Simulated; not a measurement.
**CaI: a trial structure relaxed**

The task: take a trial cell of CaI to zero force and stress.

Program: an electronic-structure code. Level of theory: DFT PBE, scalar-relativistic, plane waves, PAW. These are calculated values, not measurements.

## (1) Starting point

Symmetry: P6/mmm, No. 191, hexagonal system. Conventional cell: a = 4.352 Å, b = 4.352 Å, c = 4.974 Å, α = 90.00°, β = 90.00°, γ = 120.00°. Ca (site symmetry 6/mmm) has 2 I at 2.49 Å as nearest neighbours. I (site symmetry 6/mmm) has 2 Ca at 2.49 Å as nearest neighbours.

Structure file:

```
CELL_PARAMETERS angstrom
4.35240 0.00000 0.00000
-2.17620 3.76929 0.00000
0.00000 0.00000 4.97385
ATOMIC_POSITIONS crystal
Ca 0.00000 0.00000 0.50000
I 0.00000 0.00000 0.00000
```

Recipe of the guess: random cell by space group and Wyckoff sites (P6/mmm, No. 191). Lengths come from tabulated atomic sizes and are only a guess.

## (2) The guess as it stands, on a coarse mesh

input.yaml

```yaml
crystal:
  lattice:
    - [4.35239872, 0.0, 0.0]
    - [-2.17619936, 3.76928786, 0.0]
    - [0.0, 0.0, 4.9738516]
  atoms:
    - { symbol: Ca, position: [0.0, 0.0, 0.5] }
    - { symbol: I, position: [0.0, 0.0, 0.0] }
basis:
  ecutwfc: 420
kpoints:
  mp_grid: { grid: [6, 6, 4] }
hamiltonian:
  xc: pbe
scf:
  occupations: { method: gaussian, width: 0.1 }
  lower_state_search: "off"
output:
  forces: true
  stress: true
  eigenvalues: true
```

The run is started by

```bash
dft run input.yaml --threads 1 --pin off --max-ram 2048MiB --backend cpu --events-out ev --progress --plain --runs-dir out
```

Standard output (excerpt; [...] marks lines left out):

```text
Warning: RAYON_NUM_THREADS=1 ignored (pool sized by the plan → 1); use --threads N
[...]
Pseudopotentials: kind: paw
Pseudopotential: Ca, paw, valence charge 10, recommended cutoff 420 eV (normal), Ca.paw
Pseudopotential: I, paw, valence charge 17, recommended cutoff 420 eV (normal), I.paw
Functional definition: PBE
[...]
Crystal: 2 atoms, lattice volume = 81.598 Å³
Basis set: ecut = 420 eV, 1583 PW (Γ), exchange–correlation on 60×60×72 points (8 copies of the dense FFT grid, shifted against one another)
Bands: 18, of which v1, the nominal top of the filled ones, is band 14 counted from 1 (13 counted from 0)
Symmetry: 24 space group operations
Space group: P6/mmm (ITA 191), of the structure as read, at distance tolerance 4.3e-5 Å
k-points: 21 of 144
[...]
SCF iter   1: F=—  HF=-9329.541175 eV  |F-HF|=—  |Δ(HF+E_count)|=         —  Δρ=2.98e-3  dr2=9.45e-3  ethr=1.77e-3  ⟨swp⟩=8.2  Hψ=2532  notcnv=0
[...]
SCF iter   7: F=-9329.538737 eV  HF=-9329.538737 eV  |F-HF|=4.86e-10  |Δ(HF+E_count)|=   1.61e-7  Δρ=3.03e-6  dr2=1.02e-8  ethr=3.70e-10  ⟨swp⟩=7.9  Hψ=1895  notcnv=0
[...]
SCF converged after 7 iterations
Free energy (F): -9329.538737 eV
[...]
E sigma→0 (E₀):  -9329.536485 eV
Entropy (-TS):   -0.004504 eV (-2.252 meV/atom)
Fermi energy:    6.350138 eV
[...]
--- Forces (eV/Å), atoms counted from 1 ---
  atom   1  Ca     0.00000000     0.00000000     0.00000000
  atom   2  I     -0.00000000     0.00000000     0.00000000
[...]
--- Stress (GPa, compression-positive) ---
        0.227029      -0.000000       0.000000
        0.000000       0.227029       0.000000
        0.000000       0.000000      44.503497
  P = ⅓ Tr σ = 14.9859 GPa (149.859 kbar)
--- Band table (eV; the first three rows and the last of 21) ---
  k-point 0: bands = ["-39.9587", "-39.8929", "-39.8929", "-39.8526", "-39.8526", "-35.2950", "-16.7219", "-16.3590", "-16.3590", "-8.1434", "2.7295", "3.3834", "3.3834", "4.7804", "8.5579", "8.5579", "8.5606", "8.5606"]
[...]
```

It took 1.5 s on 1 thread of Intel Xeon Platinum 8375C at 2.90GHz (Ice Lake), shared host; peak memory 0.4 GiB.

The probe gives pressure 15.0 GPa, largest force 0.00 eV/Å, gap on this mesh none (metal). A cheap, loose relaxation comes first.

## (3) Coarse relaxation

Edit input.yaml of step 2 so:

```diff
@@ -21 +21,6 @@
   eigenvalues: true
+relax:
+  adjacent_minimum: "off"
+  f_tol: 0.04
+  max_steps: 70
+  cell: { stress_tol: 0.4 }
```

The run is started by

```bash
dft run input.yaml --threads 1 --pin off --max-ram 2048MiB --backend cpu --events-out ev --progress --plain --runs-dir out
```

Standard output:

```text
Warning: RAYON_NUM_THREADS=1 ignored (pool sized by the plan → 1); use --threads N
Engine: dft, x86_64-unknown-linux-gnu
[... 4 set-up lines as earlier in the session ...]
  parameter kappa = 0.804
  parameter beta = 0.06672455060314922
  exchange = pbe_x(kappa = kappa, mu = beta*pi^2/3)
  correlation = pbe_c(beta = beta)
Crystal: 2 atoms, lattice volume = 81.598 Å³
Basis set: ecut = 420 eV, 1583 PW (Γ), exchange–correlation on 60×60×72 points (8 copies of the dense FFT grid, shifted against one another)
Bands: 18, of which v1, the nominal top of the filled ones, is band 14 counted from 1 (13 counted from 0)
[... 2 set-up lines as earlier in the session ...]
k-points: 21 of 144
Non-local potential: Ca, projectors of the file, l = 0: 3, l = 1: 2, l = 2: 2
Non-local potential: I, projectors of the file, l = 0: 2, l = 1: 2, l = 2: 2, l = 3: 2
PAW form: soft (Blöchl's): semilocal exchange-correlation on the pseudo side does not see the compensation charge
PAW one-centre angular grid: Ca, 110 points (default); XC on 64 Gauss nodes
PAW one-centre angular grid: I, 590 points (default); XC on 64 Gauss nodes
Initial density: superposition of atomic densities (neutral atoms: chi_scale 0, normalization atom), corrected by the library's trained network
Initial wavefunctions: pseudopotential atomic-orbital guess
Functional: x = pbe(κ = 0.804, μ = 0.2195149727645171), c = pbe(β = 0.06672455060314922)
SCF iter   1: F=—  HF=-9329.541175 eV  |F-HF|=—  |Δ(HF+E_count)|=         —  Δρ=2.98e-3  dr2=9.45e-3  ethr=1.77e-3  ⟨swp⟩=8.2  Hψ=2532  notcnv=0
preconditioner: auto → Resta (q_TF=auto, 2.269 Å⁻¹)  ε∞=4.3  [insulator: Δε(μ)=0.205 eV  Ē_g=5.943 eV  σ=0.100 eV  W_gap=0.56  n_scr=20 (ndim 8)  ℏωp=10.9 eV  f_vac=0.007  D(μ)=0.89/eV (n_scr^D=2)  ε∞_Penn≈4.3]
SCF iter   2: F=—  HF=-9329.539302 eV  |F-HF|=—  |Δ(HF+E_count)|=   1.87e-3  Δρ=1.81e-3  dr2=3.65e-3  ethr=3.50e-5  ⟨swp⟩=2.1  Hψ=722  notcnv=0
SCF iter   3: F=—  HF=-9329.538923 eV  |F-HF|=—  |Δ(HF+E_count)|=   3.79e-4  Δρ=5.33e-4  dr2=5.20e-4  ethr=1.35e-5  ⟨swp⟩=2.5  Hψ=667  notcnv=0  defer=1
SCF iter   4: F=—  HF=-9329.538753 eV  |F-HF|=—  |Δ(HF+E_count)|=   1.70e-4  Δρ=1.91e-4  dr2=1.09e-4  ethr=1.93e-6  ⟨swp⟩=2.0  Hψ=659  notcnv=0  defer=1
SCF iter   5: F=—  HF=-9329.538746 eV  |F-HF|=—  |Δ(HF+E_count)|=   7.86e-6  Δρ=7.62e-5  dr2=1.17e-5  ethr=4.03e-7  ⟨swp⟩=2.3  Hψ=464  notcnv=0  defer=1
SCF iter   6: F=—  HF=-9329.538737 eV  |F-HF|=—  |Δ(HF+E_count)|=   8.61e-6  Δρ=1.43e-5  dr2=2.80e-7  ethr=4.33e-8  ⟨swp⟩=2.0  Hψ=660  notcnv=0  defer=1
SCF iter   7: F=-9329.538737 eV  HF=-9329.538737 eV  |F-HF|=4.86e-10  |Δ(HF+E_count)|=   1.61e-7  Δρ=3.03e-6  dr2=1.02e-8  ethr=3.70e-10  ⟨swp⟩=7.9  Hψ=1895  notcnv=0
SCF 1 converged in 7 iterations: F = -9329.538737 eV  dr2 = 1.02e-8
relax step   1: F+E_penalty+E_count = -9329.53873715 eV  Δ(F+E_penalty+E_count) = +0.000e0 eV  max|allowed force component| = 1.233e-32 eV/Å  Δτ_max = 0.0000 Å  P = +14.986 GPa  Ω = 81.598 Å³  (7 SCF iters, dr2 threshold 1.00e-7 eV, accepted)
Crystal: 2 atoms, lattice volume = 85.627 Å³
Basis set: ecut = 420 eV, 1691 PW (Γ), exchange–correlation on 60×60×72 points (8 copies of the dense FFT grid, shifted against one another)
Initial density: handed on by an earlier stage of this run
Initial wavefunctions: those handed on with the density
iter 1 solved again at ethr=1.77e-4 eV; its pass at ethr=3.10e-3 eV (dr2=4.79e-2 eV) is discarded
SCF iter   1: F=—  HF=-9330.426081 eV  |F-HF|=—  |Δ(HF+E_count)|=         —  Δρ=5.21e-3  dr2=5.08e-2  ethr=1.77e-4  ⟨swp⟩=1.9  Hψ=2745  notcnv=0
preconditioner: auto → Resta (q_TF=auto, 2.251 Å⁻¹)  ε∞=4.2  [insulator: Δε(μ)=0.256 eV  Ē_g=5.905 eV  σ=0.100 eV  W_gap=0.53  n_scr=20 (ndim 8)  ℏωp=10.6 eV  f_vac=0.007  D(μ)=0.93/eV (n_scr^D=2)  ε∞_Penn≈4.2]
SCF iter   2: F=—  HF=-9330.409627 eV  |F-HF|=—  |Δ(HF+E_count)|=   1.65e-2  Δρ=2.51e-3  dr2=1.29e-2  ethr=1.77e-4  ⟨swp⟩=2.0  Hψ=522  notcnv=0
SCF iter   3: F=—  HF=-9330.404687 eV  |F-HF|=—  |Δ(HF+E_count)|=   4.94e-3  Δρ=4.80e-4  dr2=3.67e-4  ethr=4.76e-5  ⟨swp⟩=2.0  Hψ=560  notcnv=0
SCF iter   4: F=—  HF=-9330.404644 eV  |F-HF|=—  |Δ(HF+E_count)|=   4.26e-5  Δρ=1.45e-4  dr2=3.17e-5  ethr=1.36e-6  ⟨swp⟩=2.1  Hψ=534  notcnv=0
SCF iter   5: F=—  HF=-9330.404659 eV  |F-HF|=—  |Δ(HF+E_count)|=   1.46e-5  Δρ=4.62e-5  dr2=2.88e-6  ethr=1.17e-7  ⟨swp⟩=2.1  Hψ=665  notcnv=0
SCF iter   6: F=—  HF=-9330.404660 eV  |F-HF|=—  |Δ(HF+E_count)|=   9.40e-7  Δρ=1.36e-5  dr2=2.10e-7  ethr=1.07e-8  ⟨swp⟩=2.0  Hψ=663  notcnv=0
SCF iter   7: F=-9330.404660 eV  HF=-9330.404660 eV  |F-HF|=7.66e-9  |Δ(HF+E_count)|=   2.95e-7  Δρ=3.01e-6  dr2=1.55e-8  ethr=7.41e-10  ⟨swp⟩=7.0  Hψ=1710  notcnv=0
SCF 2 converged in 7 iterations: F = -9330.404660 eV  dr2 = 1.55e-8
relax step   2: F+E_penalty+E_count = -9330.40466011 eV  Δ(F+E_penalty+E_count) = -8.659e-1 eV  max|allowed force component| = 1.027e-32 eV/Å  Δτ_max = 0.0000 Å  P = +8.994 GPa  Ω = 85.627 Å³  energy of the carried Pulay correction = -2.493e-4 eV  (7 SCF iters, dr2 threshold 2.00e-7 eV, accepted)
Crystal: 2 atoms, lattice volume = 89.934 Å³
Basis set: ecut = 420 eV, 1789 PW (Γ), exchange–correlation on 60×60×72 points (8 copies of the dense FFT grid, shifted against one another)
iter 1 solved again at ethr=1.69e-4 eV; its pass at ethr=3.10e-3 eV (dr2=4.57e-2 eV) is discarded
SCF iter   1: F=—  HF=-9330.919704 eV  |F-HF|=—  |Δ(HF+E_count)|=         —  Δρ=4.70e-3  dr2=4.96e-2  ethr=1.69e-4  ⟨swp⟩=1.9  Hψ=2713  notcnv=0
preconditioner: auto → Resta (q_TF=auto, 2.233 Å⁻¹)  ε∞=4.4  [insulator: Δε(μ)=0.304 eV  Ē_g=5.652 eV  σ=0.100 eV  W_gap=0.64  n_scr=20 (ndim 8)  ℏωp=10.4 eV  f_vac=0.006  D(μ)=1.03/eV (n_scr^D=2)  ε∞_Penn≈4.4]
SCF iter   2: F=—  HF=-9330.904114 eV  |F-HF|=—  |Δ(HF+E_count)|=   1.56e-2  Δρ=2.29e-3  dr2=1.31e-2  ethr=1.69e-4  ⟨swp⟩=2.0  Hψ=526  notcnv=0
SCF iter   3: F=—  HF=-9330.899109 eV  |F-HF|=—  |Δ(HF+E_count)|=   5.01e-3  Δρ=4.80e-4  dr2=4.34e-4  ethr=4.87e-5  ⟨swp⟩=2.0  Hψ=552  notcnv=0
SCF iter   4: F=—  HF=-9330.899057 eV  |F-HF|=—  |Δ(HF+E_count)|=   5.21e-5  Δρ=1.52e-4  dr2=4.23e-5  ethr=1.61e-6  ⟨swp⟩=2.4  Hψ=527  notcnv=0
SCF iter   5: F=—  HF=-9330.899124 eV  |F-HF|=—  |Δ(HF+E_count)|=   6.71e-5  Δρ=5.00e-5  dr2=4.23e-6  ethr=1.57e-7  ⟨swp⟩=2.0  Hψ=654  notcnv=0
SCF iter   6: F=—  HF=-9330.899125 eV  |F-HF|=—  |Δ(HF+E_count)|=   1.13e-6  Δρ=1.50e-5  dr2=3.03e-7  ethr=1.57e-8  ⟨swp⟩=2.0  Hψ=663  notcnv=0
SCF iter   7: F=-9330.899126 eV  HF=-9330.899126 eV  |F-HF|=7.97e-9  |Δ(HF+E_count)|=   3.37e-7  Δρ=3.39e-6  dr2=1.83e-8  ethr=7.41e-10  ⟨swp⟩=7.2  Hψ=1710  notcnv=0
SCF 3 converged in 7 iterations: F = -9330.899126 eV  dr2 = 1.83e-8
relax step   3: F+E_penalty+E_count = -9330.89912562 eV  Δ(F+E_penalty+E_count) = -4.945e-1 eV  max|allowed force component| = 8.731e-33 eV/Å  Δτ_max = 0.0000 Å  P = +4.880 GPa  Ω = 89.934 Å³  energy of the carried Pulay correction = -5.029e-4 eV  (7 SCF iters, dr2 threshold 2.00e-7 eV, accepted)
[... 12 lines left out ...]
relax step   4: F+E_penalty+E_count = -9331.14100099 eV  Δ(F+E_penalty+E_count) = -2.419e-1 eV  max|allowed force component| = 2.435e-29 eV/Å  Δτ_max = 0.0000 Å  P = +2.003 GPa  Ω = 94.808 Å³  energy of the carried Pulay correction = -7.772e-4 eV  (7 SCF iters, dr2 threshold 2.00e-7 eV, accepted)
[... 12 lines left out ...]
relax step   5: F+E_penalty+E_count = -9331.20528266 eV  Δ(F+E_penalty+E_count) = -6.428e-2 eV  max|allowed force component| = 8.217e-33 eV/Å  Δτ_max = 0.0000 Å  P = -0.136 GPa  Ω = 100.428 Å³  energy of the carried Pulay correction = -1.077e-3 eV  (7 SCF iters, dr2 threshold 2.00e-7 eV, accepted)
[... 9 lines left out ...]
relax step   6: F+E_penalty+E_count = -9331.20573539 eV  Δ(F+E_penalty+E_count) = -4.527e-4 eV  max|allowed force component| = 8.217e-33 eV/Å  Δτ_max = 0.0000 Å  P = +0.003 GPa  Ω = 100.140 Å³  energy of the carried Pulay correction = -1.064e-3 eV  (5 SCF iters, dr2 threshold 2.00e-7 eV, accepted)
[... 12 lines left out ...]
relax step   7: F+E_penalty+E_count = -9331.21838970 eV  Δ(F+E_penalty+E_count) = -1.265e-2 eV  max|allowed force component| = 1.027e-33 eV/Å  Δτ_max = 0.0000 Å  P = +0.233 GPa  Ω = 100.140 Å³  stress off target by 6.01e-1 GPa  SCF on the basis re-selected at this cell (its energy is not comparable with the rows above)  (7 SCF iters)
[... 10 lines left out ...]
relax step   8: F+E_penalty+E_count = -9331.21943692 eV  Δ(F+E_penalty+E_count) = -1.047e-3 eV  max|allowed force component| = 8.217e-33 eV/Å  Δτ_max = 0.0000 Å  P = +0.042 GPa  Ω = 101.016 Å³  energy of the carried Pulay correction = -4.835e-5 eV  (5 SCF iters, dr2 threshold 2.00e-7 eV, accepted)
iter 1 solved again at ethr=1.29e-6 eV; its pass at ethr=3.10e-3 eV (dr2=3.49e-4 eV) is discarded
SCF iter   1: F=—  HF=-9331.218674 eV  |F-HF|=—  |Δ(HF+E_count)|=         —  Δρ=1.47e-4  dr2=5.77e-7  ethr=1.29e-6  ⟨swp⟩=2.7  Hψ=3438  notcnv=0
eigensolver tolerance schedule: the retry pair's looser diagonalisation over-reported the residual by 604.28 of it (diagonalisation noise at 0.34 of the residual, at the tolerance the schedule requests for it); recorded, not acted on — ethr = c·dr2/N_el stays at c = 1.0e-1
preconditioner: auto → LDOS  [insulator: Δε(μ)=0.422 eV  Ē_g=4.757 eV  σ=0.100 eV  W_gap=0.76  n_scr=22 (ndim 8)  ℏωp=9.8 eV  f_vac=0.016  D(μ)=1.13/eV (n_scr^D=2)  ε∞_Penn≈5.2  β→1.0]
SCF iter   2: F=—  HF=-9331.219482 eV  |F-HF|=—  |Δ(HF+E_count)|=   8.08e-4  Δρ=8.79e-6  dr2=1.49e-7  ethr=2.14e-9  ⟨swp⟩=3.0  Hψ=738  notcnv=0
SCF iter   3: F=—  HF=-9331.219482 eV  |F-HF|=—  |Δ(HF+E_count)|=   7.78e-8  Δρ=3.36e-6  dr2=1.68e-8  ethr=5.53e-10  ⟨swp⟩=3.0  Hψ=653  notcnv=0
SCF iter   4: F=—  HF=-9331.219482 eV  |F-HF|=—  |Δ(HF+E_count)|=   1.07e-7  Δρ=1.40e-6  dr2=2.95e-9  ethr=6.21e-11  ⟨swp⟩=2.0  Hψ=663  notcnv=0
SCF iter   5: F=-9331.219482 eV  HF=-9331.219482 eV  |F-HF|=3.76e-8  |Δ(HF+E_count)|=   3.47e-8  Δρ=1.21e-6  dr2=6.03e-10  ethr=4.74e-12  ⟨swp⟩=5.9  Hψ=1504  notcnv=0
SCF 9 converged in 5 iterations: F = -9331.219482 eV  dr2 = 6.03e-10
relax step   9: F+E_penalty+E_count = -9331.21948189 eV  Δ(F+E_penalty+E_count) = -4.497e-5 eV  max|allowed force component| = 1.643e-32 eV/Å  Δτ_max = 0.0000 Å  P = +0.042 GPa  Ω = 101.016 Å³  stress off target by 9.70e-2 GPa  SCF on the basis re-selected at this cell (its energy is not comparable with the rows above)  (5 SCF iters)
basis re-selected at this cell: Δ(F+E_penalty+E_count) = -4.497e-5 eV, ΔP = -0.000 GPa vs the last step (what re-selecting the basis moved, of the pressure what is left beyond the Pulay correction that the steps carried, after the strain that the cell walked since its last selection, with what the two solves' SCF thresholds leave and, on support functions, any second-order correction that the steps lacked; it is no measure of the basis error at this ecutwfc). This SCF's stress stands 9.70e-2 GPa from its target on what of the cell is left free (relax.cell.stress_tol is 4.00e-1 GPa) and its largest allowed force component is 1.64e-32 eV/Å (relax.f_tol is 4.00e-2 eV/Å): within both
SCF converged after 5 iterations
Free energy (F): -9331.219482 eV
Harris-Foulkes:  -9331.219482 eV  (|F-HF|=3.76e-8)
Internal energy: -9331.213843 eV  (E = F + TS)
E sigma→0 (E₀):  -9331.216662 eV
Entropy (-TS):   -0.005639 eV (-2.820 meV/atom)
Fermi energy:    4.156557 eV
--- Per-component energies (eV) ---
  E_band       = -609.308000
  E_kinetic    = 464.440726
  E_local      = -3322.714909  (includes V_loc(G=0)·N_el)
  E_nonlocal   = -26.706218
  E_hartree    = 1527.731552
  E_xc         = -263.749467
  E_vxc        = -297.682645  (∫ρ·V_xc dr)
  E_paw        = -5675.115587  (= ΣΔE_a)
  E_vpaw       = -482.108627  (= ΣTr[D̂ρ^β])
  E_aug_tail   = -0.000020  (compensation charges beyond the density's cutoff)
  E_ewald      = -2035.099920
  E_smearing   = -0.005639  (= −TS)
  E_closure    = -0.000000  (closes the sum)
  Σ components = -9331.219482   (vs F -9331.219482, Δ=0.00e0)
--- Forces (eV/Å), atoms counted from 1 ---
  atom   1  Ca     0.00000000     0.00000000     0.00000000
  atom   2  I      0.00000000     0.00000000     0.00000000
  max |Σ_I F_I| component: 3.29e-32 eV/Å
--- Stress (GPa, compression-positive) ---
        0.014416      -0.000000       0.000000
        0.000000       0.014416       0.000000
        0.000000       0.000000       0.096984
  P = ⅓ Tr σ = 0.0419 GPa (0.419 kbar)
--- Band table (eV; the first three rows and the last of 21) ---
  k-point 0: bands = ["-41.0513", "-41.0201", "-41.0201", "-40.9599", "-40.9599", "-38.2966", "-19.3174", "-19.3174", "-19.2071", "-8.8687", "0.5163", "2.4112", "2.4112", "2.6207", "6.2542", "6.2542", "6.7491", "6.7491"]
  k-point 1: bands = ["-41.0510", "-41.0201", "-41.0201", "-40.9599", "-40.9599", "-38.2970", "-19.3173", "-19.3173", "-19.2094", "-8.8101", "-0.0460", "2.3469", "2.3469", "3.0528", "6.2712", "6.2712", "7.0589", "7.0589"]
  k-point 2: bands = ["-41.0508", "-41.0201", "-41.0201", "-40.9599", "-40.9599", "-38.2974", "-19.3172", "-19.3172", "-19.2117", "-8.7495", "-0.4710", "2.2865", "2.2865", "3.3586", "6.2886", "6.2886", "6.9936", "7.4243"]
  k-point 20: bands = ["-41.0506", "-41.0201", "-41.0201", "-40.9597", "-40.9597", "-38.2958", "-19.3347", "-19.3347", "-19.2080", "-8.5046", "0.1199", "1.0335", "1.0335", "4.9651", "4.9651", "6.9827", "6.9827", "7.1094"]
--- Relaxed structure (7 steps of the walk, 7 accepted, 2 SCFs on fresh bases) ---
  F+E_penalty+E_count = -9331.21948189 eV   max|allowed force component| = 1.643e-32 eV/Å   (the final SCF, on the basis selected at the relaxed cell)
  cell:  # Å, volume = 101.0165 Å³
    - [4.424801278904832, -1.2884007417242736e-34, 0.0]
    - [-2.212400639452416, 3.831990314229458, 0.0]
    - [0.0, 0.0, 5.957635800824761]
  atoms:
    - { symbol: Ca, position: [1.1671015616815844e-49, 1.3189075884176263e-49, 0.5] }
    - { symbol: I, position: [-1.1671015616815844e-49, -1.3189075884176263e-49, 0.0] }
```

Run time: 15 s. Hardware: 1 thread of Intel Xeon Platinum 8375C at 2.90GHz (Ice Lake), shared host; peak memory 0.43 GiB.

Step by step:

```
step  energy from step 1 (eV/cell)  largest force component (eV/Å)  pressure (GPa)  volume (Å³)
   1                        0.0000                          0.0000           14.99        81.60
   2                       -0.8659                          0.0000            8.99        85.63
   3                       -1.3604                          0.0000            4.88        89.93
   4                       -1.6023                          0.0000            2.00        94.81
   5                       -1.6665                          0.0000           -0.14       100.43
   6                       -1.6670                          0.0000            0.00       100.14
   7                       -1.6797                          0.0000            0.23       100.14
   8                       -1.6807                          0.0000            0.04       101.02
   9                       -1.6807                          0.0000            0.04       101.02
```

Step 1 is the start. Steps 7, 9 each repeat the geometry before them on a plane-wave basis chosen anew, so the energy can jump there without any move.

|  | before | after | change |
| --- | --- | --- | --- |
| a (Å) | 4.352 | 4.425 | +1.7 % |
| b (Å) | 4.352 | 4.425 | +1.7 % |
| c (Å) | 4.974 | 5.958 | +19.8 % |
| volume (Å³/atom) | 40.80 | 50.51 | +23.8 % |
| shortest distance (Å) | 2.487 | 2.979 | +19.8 % |
| space group (0.01 Å) | P6/mmm | P6/mmm | same |

Forces and stress were held to the start's 24 operations: a distortion of lower symmetry was not tested.

[end of part 1 of 2]
